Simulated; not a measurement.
# Y2MgGe2: a trial structure relaxed

Aim: relax Y2MgGe2 from this start, YAl2Si2 type (P-3m1, No. 164), and see where it ends.

Computed with an electronic-structure code (DFT PBE, scalar-relativistic, plane waves, PAW, unless a step's input says otherwise).

### 1 Starting point

The structure is trigonal, space group P-3m1 (No. 164). The conventional cell has a = 4.427 Å, b = 4.427 Å, c = 6.946 Å, α = 90.00°, β = 90.00°, γ = 120.00°. Around Y (site symmetry 3m) lie 4 Ge at 2.64 to 2.67 Å. Mg (site symmetry -3m) has 6 Y at 3.13 Å and 6 Ge at 3.55 Å as nearest neighbours. Ge (site symmetry 3m) has 4 Y at 2.64 to 2.67 Å as nearest neighbours.

Coordinates:

```cif
data_structure
_symmetry_space_group_name_H-M 'P-3m1'
_symmetry_Int_Tables_number 164
_cell_length_a 4.4274
_cell_length_b 4.4274
_cell_length_c 6.9455
_cell_angle_alpha 90.000
_cell_angle_beta 90.000
_cell_angle_gamma 120.000
_cell_volume 117.90
loop_
_atom_site_label
_atom_site_type_symbol
_atom_site_symmetry_multiplicity
_atom_site_Wyckoff_symbol
_atom_site_fract_x
_atom_site_fract_y
_atom_site_fract_z
_atom_site_occupancy
Y1 Y 2 d 0.33333 0.66667 0.25990 1
Mg1 Mg 1 a 0.00000 0.00000 0.00000 1
Ge1 Ge 2 d 0.33333 0.66667 0.64440 1
```

### 2 Quick check of gap, pressure and forces

File input.yaml:

```yaml
crystal:
  lattice:
    - [4.4273730988, 0.0, 0.0]
    - [-2.2136865495, 3.8342175756, 0.0]
    - [0.0, 0.0, 6.945538032]
  atoms:
    - { symbol: "Y", position: [0.3333333333, 0.6666666667, 0.2599] }
    - { symbol: "Y", position: [0.6666666667, 0.3333333333, 0.7401] }
    - { symbol: Mg, position: [0.0, 0.0, 0.0] }
    - { symbol: Ge, position: [0.3333333333, 0.6666666667, 0.6444] }
    - { symbol: Ge, position: [0.6666666667, 0.3333333333, 0.3556] }
basis:
  ecutwfc: 420
kpoints:
  mp_grid: { grid: [6, 6, 4] }
hamiltonian:
  xc: pbe
scf:
  occupations: { method: gaussian, width: 0.1 }
  lower_state_search: "off"
output:
  forces: true
  stress: true
  eigenvalues: true
```

Run with:

```
dft run input.yaml --threads 1 --pin off --max-ram 2560MiB --backend cpu --events-out ev --progress --plain --runs-dir out
```

The program printed, shortened:

```text
Warning: RAYON_NUM_THREADS=1 ignored (pool sized by the plan → 1); use --threads N
[...]
Pseudopotentials: kind: paw
Pseudopotential: Y, paw, valence charge 11, recommended cutoff 420 eV (normal), Y.paw
Pseudopotential: Mg, paw, valence charge 10, recommended cutoff 420 eV (normal), Mg.paw
Pseudopotential: Ge, paw, valence charge 14, recommended cutoff 420 eV (normal), Ge.paw
Functional definition: PBE
[...]
Crystal: 5 atoms, lattice volume = 117.904 Å³
Basis set: ecut = 420 eV, 2333 PW (Γ), exchange–correlation on 60×60×96 points (8 copies of the dense FFT grid, shifted against one another)
Bands: 36, of which v1, the nominal top of the filled ones, is band 30 counted from 1 (29 counted from 0)
Symmetry: 12 space group operations
Space group: P-3m1 (ITA 164), of the structure as read, at distance tolerance 4.9e-5 Å
k-points: 24 of 144
[...]
SCF iter   1: F=—  HF=-18210.675052 eV  |F-HF|=—  |Δ(HF+E_count)|=         —  Δρ=3.43e-3  dr2=8.88e-3  ethr=1.77e-3  ⟨swp⟩=6.0  Hψ=3656  notcnv=0
[...]
SCF iter   8: F=-18210.675413 eV  HF=-18210.675413 eV  |F-HF|=6.77e-9  |Δ(HF+E_count)|=   3.29e-8  Δρ=2.98e-6  dr2=2.83e-8  ethr=1.67e-10  ⟨swp⟩=7.8  Hψ=3118  notcnv=0
[...]
SCF converged after 8 iterations
Free energy (F): -18210.675413 eV
[...]
E sigma→0 (E₀):  -18210.667346 eV
Entropy (-TS):   -0.016134 eV (-3.227 meV/atom)
Fermi energy:    9.574939 eV
[...]
--- Forces (eV/Å), atoms counted from 1 ---
  atom   1  Y     -0.00000000    -0.00000000    -0.97032003
  atom   2  Y      0.00000000     0.00000000     0.97032003
  atom   3  Mg     0.00000000     0.00000000     0.00000000
  atom   4  Ge     0.00000000    -0.00000000     1.06841446
  atom   5  Ge    -0.00000000     0.00000000    -1.06841446
[...]
--- Stress (GPa, compression-positive) ---
       14.992136       0.000000       0.000000
        0.000000      14.992136      -0.000000
        0.000000      -0.000000       5.786274
  P = ⅓ Tr σ = 11.9235 GPa (119.235 kbar)
--- Band table (eV; the first three rows and the last of 24) ---
[...]
```

It took 6.8 s on 1 thread of Arm Neoverse V1, shared host; peak memory 0.4 GiB.

From the probe: pressure 11.9 GPa, largest force 1.07 eV/Å, gap on this mesh none (metal). With stress or forces this large, a rough relaxation on a coarse mesh goes ahead of the careful one.

### 3 A loose first relaxation

input.yaml, as its differences from that of step 2:

```diff
@@ -24 +24,6 @@
   eigenvalues: true
+relax:
+  adjacent_minimum: "off"
+  f_tol: 0.04
+  max_steps: 70
+  cell: { stress_tol: 0.4 }
```

Run with:

```
dft run input.yaml --threads 1 --pin off --max-ram 2560MiB --backend cpu --events-out ev --progress --plain --runs-dir out
```

The program printed:

```text
Warning: RAYON_NUM_THREADS=1 ignored (pool sized by the plan → 1); use --threads N
Engine: dft, aarch64-unknown-linux-gnu
Pseudopotentials: kind: paw
Pseudopotential: Y, paw, valence charge 11, recommended cutoff 420 eV (normal), Y.paw
Pseudopotential: Mg, paw, valence charge 10, recommended cutoff 420 eV (normal), Mg.paw
Pseudopotential: Ge, paw, valence charge 14, recommended cutoff 420 eV (normal), Ge.paw
Functional definition: PBE
  parameter kappa = 0.804
  parameter beta = 0.06672455060314922
  exchange = pbe_x(kappa = kappa, mu = beta*pi^2/3)
  correlation = pbe_c(beta = beta)
Crystal: 5 atoms, lattice volume = 117.904 Å³
Basis set: ecut = 420 eV, 2333 PW (Γ), exchange–correlation on 60×60×96 points (8 copies of the dense FFT grid, shifted against one another)
Bands: 36, of which v1, the nominal top of the filled ones, is band 30 counted from 1 (29 counted from 0)
Symmetry: 12 space group operations
Space group: P-3m1 (ITA 164), of the structure as read, at distance tolerance 4.9e-5 Å
k-points: 24 of 144
Non-local potential: Y, projectors of the file, l = 0: 3, l = 1: 2, l = 2: 2, l = 3: 1
Non-local potential: Mg, projectors of the file, l = 0: 3, l = 1: 2, l = 2: 1
Non-local potential: Ge, projectors of the file, l = 0: 2, l = 1: 2, l = 2: 3, l = 3: 1
PAW form: soft (Blöchl's): semilocal exchange-correlation on the pseudo side does not see the compensation charge
PAW one-centre angular grid: Y, 590 points (default); XC on 64 Gauss nodes
PAW one-centre angular grid: Mg, 110 points (default); XC on 64 Gauss nodes
PAW one-centre angular grid: Ge, 590 points (default); XC on 64 Gauss nodes
Initial density: superposition of atomic densities (neutral atoms: chi_scale 0, normalization atom), corrected by the library's trained network
Initial wavefunctions: pseudopotential atomic-orbital guess
Functional: x = pbe(κ = 0.804, μ = 0.2195149727645171), c = pbe(β = 0.06672455060314922)
SCF iter   1: F=—  HF=-18210.675052 eV  |F-HF|=—  |Δ(HF+E_count)|=         —  Δρ=3.43e-3  dr2=8.88e-3  ethr=1.77e-3  ⟨swp⟩=6.0  Hψ=3656  notcnv=0
preconditioner: auto → Kerker (q_TF=auto, 2.438 Å⁻¹)  [metal: Δε(μ)=0.077 eV  Ē_g=5.337 eV  σ=0.100 eV  W_gap=0.39  n_scr=22 (ndim 8)  ℏωp=13.7 eV  f_vac=0.005  D(μ)=3.26/eV (n_scr^D=22)]
SCF iter   2: F=—  HF=-18210.674887 eV  |F-HF|=—  |Δ(HF+E_count)|=   1.65e-4  Δρ=2.00e-3  dr2=3.16e-3  ethr=1.48e-5  ⟨swp⟩=1.1  Hψ=1067  notcnv=0
SCF iter   3: F=—  HF=-18210.675412 eV  |F-HF|=—  |Δ(HF+E_count)|=   5.25e-4  Δρ=2.89e-4  dr2=9.46e-5  ethr=5.27e-6  ⟨swp⟩=2.0  Hψ=1171  notcnv=0
SCF iter   4: F=—  HF=-18210.675415 eV  |F-HF|=—  |Δ(HF+E_count)|=   2.96e-6  Δρ=1.31e-4  dr2=2.56e-5  ethr=1.58e-7  ⟨swp⟩=2.0  Hψ=1436  notcnv=0
SCF iter   5: F=—  HF=-18210.675412 eV  |F-HF|=—  |Δ(HF+E_count)|=   2.74e-6  Δρ=4.92e-5  dr2=4.80e-6  ethr=4.26e-8  ⟨swp⟩=2.0  Hψ=1410  notcnv=0
SCF iter   6: F=—  HF=-18210.675413 eV  |F-HF|=—  |Δ(HF+E_count)|=   7.80e-7  Δρ=2.34e-5  dr2=9.82e-7  ethr=8.00e-9  ⟨swp⟩=2.0  Hψ=1550  notcnv=0
SCF iter   7: F=—  HF=-18210.675413 eV  |F-HF|=—  |Δ(HF+E_count)|=   1.39e-8  Δρ=8.35e-6  dr2=2.20e-7  ethr=1.64e-9  ⟨swp⟩=2.0  Hψ=1536  notcnv=0
SCF iter   8: F=-18210.675413 eV  HF=-18210.675413 eV  |F-HF|=6.77e-9  |Δ(HF+E_count)|=   3.29e-8  Δρ=2.98e-6  dr2=2.83e-8  ethr=1.67e-10  ⟨swp⟩=7.8  Hψ=3118  notcnv=0
SCF 1 converged in 8 iterations: F = -18210.675413 eV  dr2 = 2.83e-8
relax step   1: F+E_penalty+E_count = -18210.67541328 eV  Δ(F+E_penalty+E_count) = +0.000e0 eV  max|allowed force component| = 1.068e0 eV/Å  Δτ_max = 0.0000 Å  P = +11.924 GPa  Ω = 117.904 Å³  (8 SCF iters, dr2 threshold 1.00e-7 eV, accepted)
Crystal: 5 atoms, lattice volume = 130.307 Å³
Basis set: ecut = 420 eV, 2549 PW (Γ), exchange–correlation on 60×60×96 points (8 copies of the dense FFT grid, shifted against one another)
Initial density: handed on by an earlier stage of this run
Initial wavefunctions: those handed on with the density
iter 1 solved again at ethr=1.74e-4 eV; its pass at ethr=3.10e-3 eV (dr2=1.04e-1 eV) is discarded
SCF iter   1: F=—  HF=-18211.759384 eV  |F-HF|=—  |Δ(HF+E_count)|=         —  Δρ=8.34e-3  dr2=1.05e-1  ethr=1.74e-4  ⟨swp⟩=1.0  Hψ=4076  notcnv=0
preconditioner: auto → LDOS  [metal: Δε(μ)=0.038 eV  Ē_g=5.106 eV  σ=0.100 eV  W_gap=0.21  n_scr=34 (ndim 8)  ℏωp=13.0 eV  f_vac=0.017  D(μ)=2.70/eV (n_scr^D=22)  β→1.0]
SCF iter   2: F=—  HF=-18211.737643 eV  |F-HF|=—  |Δ(HF+E_count)|=   2.17e-2  Δρ=2.97e-3  dr2=1.30e-2  ethr=1.74e-4  ⟨swp⟩=2.0  Hψ=1584  notcnv=0
SCF iter   3: F=—  HF=-18211.734650 eV  |F-HF|=—  |Δ(HF+E_count)|=   2.99e-3  Δρ=1.18e-3  dr2=2.82e-3  ethr=2.17e-5  ⟨swp⟩=2.0  Hψ=1467  notcnv=0
SCF iter   4: F=—  HF=-18211.733692 eV  |F-HF|=—  |Δ(HF+E_count)|=   9.58e-4  Δρ=3.66e-4  dr2=2.05e-4  ethr=4.71e-6  ⟨swp⟩=2.0  Hψ=1442  notcnv=0
SCF iter   5: F=—  HF=-18211.733615 eV  |F-HF|=—  |Δ(HF+E_count)|=   7.64e-5  Δρ=9.90e-5  dr2=1.40e-5  ethr=3.42e-7  ⟨swp⟩=2.0  Hψ=1442  notcnv=0
SCF iter   6: F=—  HF=-18211.733611 eV  |F-HF|=—  |Δ(HF+E_count)|=   4.17e-6  Δρ=1.95e-5  dr2=6.07e-7  ethr=2.33e-8  ⟨swp⟩=2.0  Hψ=1442  notcnv=0
SCF iter   7: F=-18211.733611 eV  HF=-18211.733611 eV  |F-HF|=4.16e-9  |Δ(HF+E_count)|=   1.84e-7  Δρ=6.65e-6  dr2=5.44e-8  ethr=8.33e-10  ⟨swp⟩=5.4  Hψ=3528  notcnv=0
SCF 2 converged in 7 iterations: F = -18211.733611 eV  dr2 = 5.44e-8
relax step   2: F+E_penalty+E_count = -18211.73361135 eV  Δ(F+E_penalty+E_count) = -1.058e0 eV  max|allowed force component| = 9.398e-1 eV/Å  Δτ_max = 0.1168 Å  P = +3.189 GPa  Ω = 130.307 Å³  energy of the carried Pulay correction = -8.769e-4 eV  (7 SCF iters, dr2 threshold 5.00e-7 eV, accepted)
Crystal: 5 atoms, lattice volume = 135.737 Å³
Basis set: ecut = 420 eV, 2603 PW (Γ), exchange–correlation on 60×60×96 points (8 copies of the dense FFT grid, shifted against one another)
iter 1 solved again at ethr=6.01e-4 eV; its pass at ethr=3.10e-3 eV (dr2=3.61e-1 eV) is discarded
SCF iter   1: F=—  HF=-18212.791926 eV  |F-HF|=—  |Δ(HF+E_count)|=         —  Δρ=1.22e-2  dr2=3.61e-1  ethr=6.01e-4  ⟨swp⟩=1.0  Hψ=4904  notcnv=0
preconditioner: auto → LDOS  [insulator: Δε(μ)=0.203 eV  Ē_g=5.126 eV  σ=0.100 eV  W_gap=0.70  n_scr=22 (ndim 8)  ℏωp=12.7 eV  f_vac=0.020  D(μ)=1.04/eV (n_scr^D=2)  ε∞_Penn≈7.2  β→1.0]
SCF iter   2: F=—  HF=-18212.911393 eV  |F-HF|=—  |Δ(HF+E_count)|=   1.19e-1  Δρ=1.13e-2  dr2=9.66e-1  ethr=6.01e-4  ⟨swp⟩=3.5  Hψ=1744  notcnv=0  recentre
SCF iter   3: F=—  HF=-18212.712999 eV  |F-HF|=—  |Δ(HF+E_count)|=   1.98e-1  Δρ=3.40e-3  dr2=3.40e-2  ethr=6.01e-4  ⟨swp⟩=3.0  Hψ=1845  notcnv=0  defer=32
SCF iter   4: F=—  HF=-18212.706787 eV  |F-HF|=—  |Δ(HF+E_count)|=   6.21e-3  Δρ=5.04e-4  dr2=1.57e-4  ethr=5.67e-5  ⟨swp⟩=2.1  Hψ=1072  notcnv=0  defer=32
SCF iter   5: F=—  HF=-18212.706875 eV  |F-HF|=—  |Δ(HF+E_count)|=   8.73e-5  Δρ=6.94e-5  dr2=4.52e-6  ethr=2.62e-7  ⟨swp⟩=2.0  Hψ=1430  notcnv=0  defer=32
SCF iter   6: F=—  HF=-18212.706876 eV  |F-HF|=—  |Δ(HF+E_count)|=   1.51e-6  Δρ=2.74e-5  dr2=9.51e-7  ethr=8.33e-10  ⟨swp⟩=10.5  Hψ=4730  notcnv=0
SCF iter   7: F=-18212.706876 eV  HF=-18212.706876 eV  |F-HF|=6.72e-8  |Δ(HF+E_count)|=   4.56e-7  Δρ=8.37e-6  dr2=5.18e-8  ethr=8.33e-10  ⟨swp⟩=4.8  Hψ=3152  notcnv=0
SCF 3 converged in 7 iterations: F = -18212.706876 eV  dr2 = 5.18e-8
relax step   3: F+E_penalty+E_count = -18212.70687586 eV  Δ(F+E_penalty+E_count) = -9.733e-1 eV  max|allowed force component| = 1.236e0 eV/Å  Δτ_max = 0.1951 Å  P = -0.657 GPa  Ω = 135.737 Å³  energy of the carried Pulay correction = -1.234e-3 eV  (7 SCF iters, dr2 threshold 5.00e-7 eV, accepted)
[... 12 lines left out ...]
relax step   4: F+E_penalty+E_count = -18213.45276740 eV  Δ(F+E_penalty+E_count) = -7.459e-1 eV  max|allowed force component| = 1.029e0 eV/Å  Δτ_max = 0.1906 Å  P = -2.175 GPa  Ω = 135.164 Å³  energy of the carried Pulay correction = -1.197e-3 eV  (7 SCF iters, dr2 threshold 5.00e-7 eV, accepted)
[... 11 lines left out ...]
relax step   5: F+E_penalty+E_count = -18213.93682572 eV  Δ(F+E_penalty+E_count) = -4.841e-1 eV  max|allowed force component| = 6.682e-1 eV/Å  Δτ_max = 0.1755 Å  P = -2.056 GPa  Ω = 131.168 Å³  energy of the carried Pulay correction = -9.345e-4 eV  (6 SCF iters, dr2 threshold 5.00e-7 eV, accepted)
[... 11 lines left out ...]
relax step   6: F+E_penalty+E_count = -18214.02257199 eV  Δ(F+E_penalty+E_count) = -8.575e-2 eV  max|allowed force component| = 3.107e-1 eV/Å  Δτ_max = 0.1794 Å  P = +0.496 GPa  Ω = 124.891 Å³  energy of the carried Pulay correction = -5.050e-4 eV  (6 SCF iters, dr2 threshold 5.00e-7 eV, accepted)
[... 11 lines left out ...]
relax step   7: F+E_penalty+E_count = -18214.08500761 eV  Δ(F+E_penalty+E_count) = -6.244e-2 eV  max|allowed force component| = 2.309e-1 eV/Å  Δτ_max = 0.0548 Å  P = +0.332 GPa  Ω = 124.799 Å³  energy of the carried Pulay correction = -4.985e-4 eV  (6 SCF iters, dr2 threshold 5.00e-7 eV, accepted)
[... 10 lines left out ...]
relax step   8: F+E_penalty+E_count = -18214.09436954 eV  Δ(F+E_penalty+E_count) = -9.362e-3 eV  max|allowed force component| = 2.318e-2 eV/Å  Δτ_max = 0.0496 Å  P = -0.068 GPa  Ω = 125.409 Å³  energy of the carried Pulay correction = -5.412e-4 eV  (5 SCF iters, dr2 threshold 5.00e-7 eV, accepted)
Basis set: ecut = 420 eV, 2425 PW (Γ), exchange–correlation on 72×72×80 points (8 copies of the dense FFT grid, shifted against one another)
Initial wavefunctions: pseudopotential atomic-orbital guess (no wavefunctions were taken with the density)
iter 1 solved again at ethr=6.04e-7 eV; its pass at ethr=3.10e-3 eV (dr2=3.63e-4 eV) is discarded
SCF iter   1: F=—  HF=-18214.059693 eV  |F-HF|=—  |Δ(HF+E_count)|=         —  Δρ=2.59e-3  dr2=3.15e-4  ethr=6.04e-7  ⟨swp⟩=2.7  Hψ=5472  notcnv=0
preconditioner: auto → LDOS  [insulator: Δε(μ)=0.355 eV  Ē_g=5.389 eV  σ=0.100 eV  W_gap=0.54  n_scr=22 (ndim 8)  ℏωp=13.3 eV  f_vac=0.015  D(μ)=1.54/eV (n_scr^D=8)  ε∞_Penn≈7.1  β→1.0]
SCF iter   2: F=—  HF=-18214.103983 eV  |F-HF|=—  |Δ(HF+E_count)|=   4.43e-2  Δρ=3.15e-4  dr2=2.87e-4  ethr=5.26e-7  ⟨swp⟩=2.8  Hψ=1465  notcnv=0
SCF iter   3: F=—  HF=-18214.103636 eV  |F-HF|=—  |Δ(HF+E_count)|=   3.47e-4  Δρ=2.03e-4  dr2=1.46e-5  ethr=4.79e-7  ⟨swp⟩=2.0  Hψ=1441  notcnv=0
SCF iter   4: F=—  HF=-18214.103899 eV  |F-HF|=—  |Δ(HF+E_count)|=   2.64e-4  Δρ=4.72e-5  dr2=1.91e-6  ethr=2.43e-8  ⟨swp⟩=2.0  Hψ=1442  notcnv=0
SCF iter   5: F=—  HF=-18214.103905 eV  |F-HF|=—  |Δ(HF+E_count)|=   5.43e-6  Δρ=1.12e-5  dr2=3.79e-7  ethr=3.18e-9  ⟨swp⟩=2.0  Hψ=1440  notcnv=0
SCF iter   6: F=—  HF=-18214.103905 eV  |F-HF|=—  |Δ(HF+E_count)|=   1.15e-7  Δρ=3.09e-6  dr2=2.51e-8  ethr=6.31e-10  ⟨swp⟩=2.0  Hψ=1047  notcnv=0
SCF iter   7: F=-18214.103905 eV  HF=-18214.103905 eV  |F-HF|=2.26e-10  |Δ(HF+E_count)|=   9.20e-9  Δρ=7.68e-7  dr2=1.31e-9  ethr=5.33e-12  ⟨swp⟩=3.1  Hψ=3778  notcnv=0
SCF 9 converged in 7 iterations: F = -18214.103905 eV  dr2 = 1.31e-9
relax step   9: F+E_penalty+E_count = -18214.10390505 eV  Δ(F+E_penalty+E_count) = -9.536e-3 eV  max|allowed force component| = 2.344e-2 eV/Å  Δτ_max = 0.0000 Å  P = +0.101 GPa  Ω = 125.409 Å³  stress off target by 2.02e-1 GPa  SCF on the basis re-selected at this cell (its energy is not comparable with the rows above)  (7 SCF iters)
basis re-selected at this cell: Δ(F+E_penalty+E_count) = -9.536e-3 eV, ΔP = +0.170 GPa vs the last step (what re-selecting the basis moved, of the pressure what is left beyond the Pulay correction that the steps carried, after the strain that the cell walked since its last selection, with what the two solves' SCF thresholds leave and, on support functions, any second-order correction that the steps lacked; it is no measure of the basis error at this ecutwfc). The dense FFT grid was sized anew with the basis: this SCF ran on 36×36×40 points, the steps before it on 30×30×48, so part of this shift can come from that change (see relax.cell in the input reference). This SCF's stress stands 2.02e-1 GPa from its target on what of the cell is left free (relax.cell.stress_tol is 4.00e-1 GPa) and its largest allowed force component is 2.34e-2 eV/Å (relax.f_tol is 4.00e-2 eV/Å): within both
SCF converged after 7 iterations
Free energy (F): -18214.103905 eV
Harris-Foulkes:  -18214.103905 eV  (|F-HF|=2.26e-10)
Internal energy: -18214.096260 eV  (E = F + TS)
E sigma→0 (E₀):  -18214.100083 eV
Entropy (-TS):   -0.007645 eV (-1.529 meV/atom)
Fermi energy:    8.995383 eV
--- Per-component energies (eV) ---
  E_band       = -845.445109
  E_kinetic    = 910.562378
  E_local      = -7905.869961  (includes V_loc(G=0)·N_el)
  E_nonlocal   = 1030.530606
  E_hartree    = 3222.656719
  E_xc         = -528.415949
  E_vxc        = -566.972107  (∫ρ·V_xc dr)
  E_paw        = -9981.867637  (= ΣΔE_a)
  E_vpaw       = -759.011075  (= ΣTr[D̂ρ^β])
  E_aug_tail   = 0.000659  (compensation charges beyond the density's cutoff)
  E_ewald      = -4961.693075
  E_smearing   = -0.007645  (= −TS)
  E_closure    = -0.000000  (closes the sum)
  Σ components = -18214.103905   (vs F -18214.103905, Δ=0.00e0)
--- Forces (eV/Å), atoms counted from 1 ---
  atom   1  Y     -0.00000000     0.00000000     0.02344188
  atom   2  Y      0.00000000    -0.00000000    -0.02344188
  atom   3  Mg     0.00000000     0.00000000     0.00000000
  atom   4  Ge    -0.00000000     0.00000000    -0.01222995
  atom   5  Ge     0.00000000    -0.00000000     0.01222995
  max |Σ_I F_I| component: 2.31e-17 eV/Å
--- Stress (GPa, compression-positive) ---
        0.201889      -0.000000      -0.000000
        0.000000       0.201889      -0.000000
       -0.000000      -0.000000      -0.099882
  P = ⅓ Tr σ = 0.1013 GPa (1.013 kbar)
--- Band table (eV; the first three rows and the last of 24) ---
  k-point 0: bands = ["-67.4002", "-34.1727", "-34.1448", "-34.1448", "-33.6617", "-33.6477", "-14.7639", "-14.7639", "-14.7622", "-14.7622", "-14.7065", "-14.7042", "-14.6939", "-14.6939", "-14.6882", "-14.6882", "-13.7121", "-13.7121", "-13.7020", "-13.6623", "-13.6623", "-13.5702", "-0.2602", "1.2175", "6.5114", "7.2079", "7.2079", "7.2250", "7.2250", "9.1743", "9.7520", "9.7520", "10.4685", "11.0077", "11.2004", "11.2004"]
  k-point 1: bands = ["-67.4002", "-34.1727", "-34.1448", "-34.1448", "-33.6601", "-33.6492", "-14.7653", "-14.7653", "-14.7618", "-14.7618", "-14.7257", "-14.7120", "-14.6933", "-14.6933", "-14.6890", "-14.6890", "-13.7051", "-13.7051", "-13.6689", "-13.6676", "-13.6676", "-13.5767", "-0.0341", "1.1306", "6.3018", "7.0750", "7.0750", "7.1312", "7.1312", "8.5425", "9.3978", "10.2430", "10.2430", "11.0391", "11.5382", "11.5382"]
  k-point 2: bands = ["-67.4002", "-34.1727", "-34.1448", "-34.1448", "-33.6579", "-33.6513", "-14.7664", "-14.7664", "-14.7617", "-14.7617", "-14.7415", "-14.7224", "-14.6924", "-14.6924", "-14.6900", "-14.6900", "-13.6946", "-13.6946", "-13.6765", "-13.6765", "-13.6131", "-13.6068", "0.3159", "0.9082", "6.3788", "6.9756", "6.9756", "7.0321", "7.0321", "7.2949", "9.8129", "10.5540", "11.1057", "11.1057", "11.5663", "11.5663"]
  k-point 23: bands = ["-67.4002", "-34.1723", "-34.1452", "-34.1452", "-33.6537", "-33.6537", "-14.7455", "-14.7455", "-14.7421", "-14.7398", "-14.7245", "-14.7245", "-14.6951", "-14.6951", "-14.6929", "-14.6918", "-13.7779", "-13.7779", "-13.7400", "-13.7147", "-13.5627", "-13.5627", "1.3072", "1.3072", "5.2773", "5.5949", "5.5949", "7.1655", "8.1314", "8.1314", "9.7525", "9.8005", "10.9496", "11.5269", "11.5269", "12.3394"]
--- Relaxed structure (8 steps of the walk, 8 accepted, 1 SCFs on fresh bases) ---
  F+E_penalty+E_count = -18214.10390505 eV   max|allowed force component| = 2.344e-2 eV/Å   (the final SCF, on the basis selected at the relaxed cell)
  cell:  # Å, volume = 125.4092 Å³
    - [4.933344466168383, 6.433311124691334e-11, -7.607623681440813e-18]
    - [-2.4666722331399056, 4.272401633289034, 5.8651638976646424e-18]
    - [-1.1934625438971345e-17, 3.734060163767371e-18, 5.949983879554153]
  atoms:
    - { symbol: Y, position: [0.3333333333333333, 0.6666666666666666, 0.2717631187218005] }
    - { symbol: Y, position: [0.6666666666666667, 0.33333333333333337, 0.7282368812781994] }
    - { symbol: Mg, position: [-8.5112290426586e-35, 5.525307046670577e-35, 1.9980867923947264e-18] }
    - { symbol: Ge, position: [0.3333333333333333, 0.6666666666666666, 0.770278568899639] }
    - { symbol: Ge, position: [0.6666666666666667, 0.33333333333333337, 0.22972143110036083] }
```

It took 63 s on 1 thread of Arm Neoverse V1, shared host; peak memory 0.43 GiB.

Relaxation path:

| step | E - E(step 1) (eV/cell) | largest force component (eV/Å) | pressure (GPa) | volume (Å³) |
| --- | --- | --- | --- | --- |
| 1 | 0.0000 | 1.0684 | 11.92 | 117.90 |
| 2 | -1.0582 | 0.9398 | 3.19 | 130.31 |
| 3 | -2.0315 | 1.2363 | -0.66 | 135.74 |
| 4 | -2.7774 | 1.0289 | -2.18 | 135.16 |
| 5 | -3.2614 | 0.6682 | -2.06 | 131.17 |
| 6 | -3.3472 | 0.3107 | 0.50 | 124.89 |
| 7 | -3.4096 | 0.2309 | 0.33 | 124.80 |
| 8 | -3.4190 | 0.0232 | -0.07 | 125.41 |
| 9 | -3.4285 | 0.0234 | 0.10 | 125.41 |

Step 1 is the start. Step 9 repeats the geometry before it on a plane-wave basis chosen anew for that cell, so its energy need not be comparable with the rows above.

|  | before | after | change |
| --- | --- | --- | --- |
| a (Å) | 4.427 | 4.933 | +11.4 % |
| b (Å) | 4.427 | 4.933 | +11.4 % |
| c (Å) | 6.946 | 5.950 | -14.3 % |
| volume (Å³/atom) | 23.58 | 25.08 | +6.4 % |
| shortest distance (Å) | 2.641 | 2.859 | +8.3 % |
| space group (0.01 Å) | P-3m1 | P-3m1 | same |

Forces and stress were held to the start's 12 operations: a distortion of lower symmetry was not tested.

(Continued in part 2 of 2.)
